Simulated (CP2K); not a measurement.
**SnSi2H8O (SMILES [SiH3][SiH2][O][SnH3]) at GFN1-xTB**

Aim: the energy change on altering one bond length of SnSi2H8O at GFN1-xTB, from 2 runs. 

The calculation is run with CP2K 2026.2.

**1. The molecule**

SnSi2H8O: 12 atoms, total charge 0, spin state singlet. SMILES: `[SiH3][SiH2][O][SnH3]`. The shape comes from a force field and isn't a relaxed structure. This is one conformer, not always the lowest.

Bond lengths: Si1–Si2 2.175 Å, Si2–O3 1.694 Å, O3–Sn4 2.061 Å, Si1–H5 1.522 Å, Si1–H6 1.464 Å, Si1–H7 1.463 Å, Si2–H8 1.473 Å, Si2–H9 1.474 Å, Sn4–H10 1.693 Å, Sn4–H11 1.767 Å, Sn4–H12 1.737 Å. Some angles: Si1–Si2–O3 108.6°, Si2–O3–Sn4 106.5°, Si1–Si2–H8 110.9°, Si1–Si2–H9 107.3°, O3–Si2–H8 108.0°, O3–Si2–H9 109.6°, Si2–Si1–H5 109.7°, Si2–Si1–H6 112.9°, Si2–Si1–H7 111.0°, O3–Sn4–H10 109.9°.

**2. Energy and forces at GFN1-xTB**

Contents of run.inp:

```
&global
  project run
  run_type ENERGY_FORCE
  print_level MEDIUM
&end global

&force_eval
  method Quickstep
  &dft
    charge 0
    multiplicity 1
    # Quickstep
    &qs
      method XTB
      eps_default 1.0E-10
      &xtb
        gfn_type 1
        check_atomic_charges F
      &end xtb
    &end qs
    &poisson
      periodic NONE
      poisson_solver ANALYTIC
    &end poisson
    &scf
      scf_guess ATOMIC
      eps_scf 1.0E-07
      max_scf 40
      &ot ON
        minimizer DIIS
        preconditioner FULL_SINGLE_INVERSE
      &end ot
      &outer_scf
        eps_scf 1.0E-07
        max_scf 10
      &end outer_scf
    &end scf
    &print
      &moments
        periodic F
        reference COM
        max_moment 1
      &end moments
      &mo_cubes
        nlumo 5
        nhomo -1
        write_cube F
      &end mo_cubes
      &hirshfeld OFF
      &end hirshfeld
    &end print
  &end dft
  &subsys
    &cell
      abc [angstrom] 15.4 11.8 12.2
      periodic NONE
    &end cell
    &coord
      Si    -2.318900     0.629900     0.635200
      Si    -0.490200    -0.285700    -0.104000
      O      0.815200     0.721200     0.287500
      Sn     2.512400    -0.227300    -0.397500
      H     -2.521300     1.982700    -0.033200
      H     -2.297300     0.858200     2.081200
      H     -3.487600    -0.176400     0.284100
      H     -0.530700    -0.429600    -1.569700
      H     -0.338500    -1.580700     0.583400
      H      3.880300     0.694100    -0.016400
      H      2.546700    -1.807900     0.392800
      H      2.306800    -0.433900    -2.109400
    &end coord
    &topology
      &center_coordinates
      &end center_coordinates
    &end topology
  &end subsys
  &print
    &forces ON
    &end forces
  &end print
&end force_eval
```

Command:

```console
OMP_NUM_THREADS=1 cp2k.psmp -i run.inp -o run.out
```

What it wrote:

```text
CP2K| version string:                                       CP2K version 2026.2
 CP2K| Input file name                                                   run.inp

 GLOBAL| Basis set file name                                           BASIS_SET
 GLOBAL| Potential file name                                           POTENTIAL
 GLOBAL| Coordinate file name                                      __STD_INPUT__
 GLOBAL| Method name                                                        CP2K
 GLOBAL| Project name                                                        run
 GLOBAL| Run type                                                   ENERGY_FORCE
 GLOBAL| FFT library                                                       FFTW3
 GLOBAL| Diagonalization library                                       ScaLAPACK
 GLOBAL| Global print level                                               MEDIUM
 GLOBAL| Total number of message passing processes                             1
 GLOBAL| Number of threads for this process                                    1
 GLOBAL| CPU model name                                                  UNKNOWN

 CELL| Volume [angstrom^3]:                                          2216.984000
 CELL| Vector a [angstrom]:      15.400     0.000     0.000   |a| =    15.400000
 CELL| Vector b [angstrom]:       0.000    11.800     0.000   |b| =    11.800000
 CELL| Vector c [angstrom]:       0.000     0.000    12.200   |c| =    12.200000
 CELL| Angle (b,c), alpha [degree]:                                    90.000000
 CELL| Angle (a,c), beta  [degree]:                                    90.000000
 CELL| Angle (a,b), gamma [degree]:                                    90.000000
 CELL| Numerically orthorhombic:                                             YES
 CELL| Periodicity                                                          NONE

 GENERATE|  Preliminary Number of Bonds generated:                             0
 GENERATE|  Achieved consistency in connectivity generation.

 xTB| Parameter file                                             xTB1_parameters
 xTB| Basis expansion STO-NG                                                   6
 xTB| Basis expansion STO-NG for Hydrogen                                      4
 xTB| Repulsive pair potential accuracy                               0.1000E-09
 xTB| Repulsive enhancement factor                                      0.000000
 xTB| Halogen interaction potential                                            T
 xTB| Halogen interaction potential cutoff radius                         20.000
 xTB| Nonbonded interactions                                                   F
 xTB| vdW potential type:                                              DFTD3(BJ)
 xTB| D3 Dispersion: Parameter                                         dftd3.dat
 xTB| Huckel constants ks kp kd                        1.850     2.250     2.000
 xTB| Huckel constants ksp k2sh                                  2.080     2.850
 xTB| Mataga-Nishimoto exponent                                            2.000
 xTB| Repulsion potential exponent                                         1.500
 xTB| Coordination number scaling kcn(s) kcn(p) kc     0.006    -0.003    -0.005
 xTB| Electronegativity scaling                                           -0.007
 xTB| Halogen potential scaling kxr kx2                          1.300     0.440
 xTB| SCC mixer:                                                       AUTO
 xTB| tblite accuracy:                                                 1.000E+00
 xTB| tblite SCC mixer damping:                                            0.400
 xTB| tblite SCC mixer iterations:                                           250
 xTB| tblite SCC mixer memory:                                               250
 xTB| tblite SCC mixer solver:                                         GVD
 xTB| tblite SCC mixer omega0:                                         1.000E-02
 xTB| tblite SCC mixer min weight:                                     1.000E+00
 xTB| tblite SCC mixer max weight:                                     1.000E+05
 xTB| tblite SCC mixer weight factor:                                  1.000E-02

 vdW POTENTIAL|                                                   Pair Potential
 vdW POTENTIAL|          DFT-D3 (Version 3.1)
 vdW POTENTIAL|          Potential Form: S. Grimme et al, JCP 132: 154104 (2010)
 vdW POTENTIAL|          BJ Damping: S. Grimme et al, JCC 32: 1456 (2011)
 vdW POTENTIAL|          Cutoff Radius [Bohr]:                             15.00
 vdW POTENTIAL|          s6 Scaling Factor:                               1.0000
 vdW POTENTIAL|          a1 Damping Factor:                               0.6300
 vdW POTENTIAL|          s8 Scaling Factor:                               2.4000
 vdW POTENTIAL|          a2 Damping Factor:                               5.0000
 vdW POTENTIAL|          Cutoff for CN calculation:                   0.1000E-05

 ATOMIC KIND INFORMATION

  1. Atomic kind: Si                                    Number of atoms:       2

     Orbital Basis Set                                            Silicon_STO-6G

       Number of orbital shell sets:                                           3
       Number of orbital shells:                                               3
       Number of primitive Cartesian functions:                               18
       Number of Cartesian basis functions:                                   10
       Number of spherical basis functions:                                    9
       Norm type:                                                              2

[... 112 lines left out ...]
 Number of orbital functions:                                                 47
 Number of independent orbital functions:                                     47

 SCF WAVEFUNCTION OPTIMIZATION

  ----------------------------------- OT ---------------------------------------
  Minimizer      : DIIS                : direct inversion
                                         in the iterative subspace
                                         using   7 DIIS vectors
                                         safer DIIS on
  Preconditioner : FULL_SINGLE_INVERSE : inversion of
                                         H + eS - 2*(Sc)(c^T*H*c+const)(Sc)^T
  Precond_solver : DEFAULT
  stepsize       :    0.08000000                  energy_gap     :    0.08000000
  eps_taylor     :   0.10000E-15                  max_taylor     :             4
  ----------------------------------- OT ---------------------------------------

  Step     Update method      Time    Convergence         Total energy    Change
  ------------------------------------------------------------------------------
     1 OT DIIS     0.80E-01    0.0     0.11163973       -15.0394250313 -1.50E+01
     2 OT DIIS     0.80E-01    0.0     0.13283168       -15.0981136863 -5.87E-02
     3 OT DIIS     0.80E-01    0.0     0.03505942       -15.2312402735 -1.33E-01
[... 16 lines of this table left out ...]
    20 OT DIIS     0.80E-01    0.0     0.00000006       -15.2458268106 -4.60E-13

  *** SCF run converged in    20 steps ***

  Core Hamiltonian energy:                                    -15.37550988628066
  Repulsive potential energy:                                   0.08521800351391
  Electronic energy:                                            0.04754196050682
  DFTB3 3rd order energy:                                       0.00131812615262
  Dispersion energy:                                           -0.00439501449772
  Correction for halogen bonding:                               0.00000000000000

  Total energy:                                               -15.24582681060503

  outer SCF iter =    1 RMS gradient =   0.61E-07 energy =        -15.2458268106
  outer SCF loop converged in   1 iterations or   20 steps

 MULLIKEN POPULATION ANALYSIS

  # Atom   Element   Kind        Atomic population                    Net charge
       1     Si         1                 3.835802                      0.164198
       2     Si         1                 3.707408                      0.292592
       3     O          2                 6.453824                     -0.453824
[... 8 lines of this table left out ...]
      12     H          4                 0.964401                      0.035599
 # Total charge                          26.000000                      0.000000

 TB_DIPOLE| Dipole type                                             non-periodic
 TB_DIPOLE| Ref. Point [Bohr]      16.38308388      10.92079319      11.28745134
 TB_DIPOLE| Moment [a.u.]           1.49326820      -0.80387144      -0.57437811
 TB_DIPOLE| Moment [Debye]          3.79550881      -2.04323720      -1.45992340
 TB_DIPOLE| Derivative [a.u.]       0.00000000       0.00000000       0.00000000

 -------------------------------------------------------------------------------
 ----                             MULTIGRID INFO                            ----
 -------------------------------------------------------------------------------
 total grid count     :          4160              cutoff [a.u.]            1.00

 PW_GRID| Information for grid number                                          2
 PW_GRID| Cutoff [a.u.]                                                      1.0
 PW_GRID| spherical cutoff:                                                   NO
 PW_GRID|   Bounds   1             -7       7                Points:          15
 PW_GRID|   Bounds   2             -6       5                Points:          12
 PW_GRID|   Bounds   3             -6       5                Points:          12
 PW_GRID| Volume element (a.u.^3)   6.926         Volume (a.u.^3)     14960.9498
 PW_GRID| Grid span                                                    FULLSPACE

 POISSON| Solver                                                        ANALYTIC
 POISSON| Periodicity                                                       NONE

  Eigenvalues of the occupied subspace spin            1
 ---------------------------------------------
      -0.95282198     -0.72663340     -0.63414981     -0.58091154
      -0.52898742     -0.52632870     -0.50730418     -0.48960010
      -0.48490728     -0.46350810     -0.45904932     -0.45035862
      -0.39436368
 Fermi Energy [eV] :  -10.731181

 ENERGY| Total FORCE_EVAL ( QS ) energy [hartree]            -15.245826810605124

 FORCES| Atomic forces [hartree/bohr]
 FORCES|   Atom     x               y               z               |f|
 FORCES|      1 -3.73234356E-02  3.54859205E-02  6.66628970E-03   5.19300378E-02
 FORCES|      2  5.86154367E-02  2.65933910E-03 -5.26248526E-03   5.89112489E-02
 FORCES|      3 -1.50921733E-02 -3.10837254E-02 -1.43239774E-02   3.74051869E-02
[... 9 lines of this table left out ...]
 FORCES| Sum     1.24900090E-16  3.72965547E-17  1.04083409E-17
 FORCES| Total atomic force                                       1.30764671E-16

 MEMORY| Estimated peak process memory [MiB]                                 156

 -------------------------------------------------------------------------------
 ----                             MULTIGRID INFO                            ----
 -------------------------------------------------------------------------------
 total grid count     :         16253              cutoff [a.u.]            1.00

 -------------------------------------------------------------------------------
 -                                                                             -
 -                                T I M I N G                                  -
 -                                                                             -
 -------------------------------------------------------------------------------
 SUBROUTINE                       CALLS  ASD         SELF TIME        TOTAL TIME
                                MAXIMUM       AVERAGE  MAXIMUM  AVERAGE  MAXIMUM
 CP2K                                 1  1.0    0.006    0.006    0.375    0.375
 qs_forces                            1  2.0    0.000    0.000    0.259    0.259
 qs_energies                          1  3.0    0.000    0.000    0.254    0.254
 scf_env_do_scf                       1  4.0    0.000    0.000    0.232    0.232
 scf_env_do_scf_inner_loop           20  5.0    0.001    0.001    0.217    0.217
 qs_scf_new_mos                      20  6.0    0.000    0.000    0.199    0.199
 qs_scf_loop_do_ot                   20  7.0    0.000    0.000    0.199    0.199
 ot_scf_mini                         20  8.0    0.000    0.000    0.189    0.189
 dbcsr_multiply_generic             445 11.1    0.011    0.011    0.180    0.180
 ot_mini                             20  9.0    0.000    0.000    0.124    0.124
 qs_init_subsys                       1  2.0    0.003    0.003    0.109    0.109
 qs_ot_get_derivative                20 10.0    0.000    0.000    0.103    0.103
 qs_dispersion_pairpot_init           1  3.0    0.095    0.095    0.095    0.095
 qs_ot_get_derivative_diag           19 11.0    0.000    0.000    0.078    0.078
 make_m2s                           890 12.1    0.006    0.006    0.074    0.074
 -------------------------------------------------------------------------------

 -------------------------------------------------------------------------------
```

Wall time 0.74 s (1 thread of Arm Neoverse N1, shared host); peak memory 0.15 GiB.

(Part 1 of 2 ends here.)
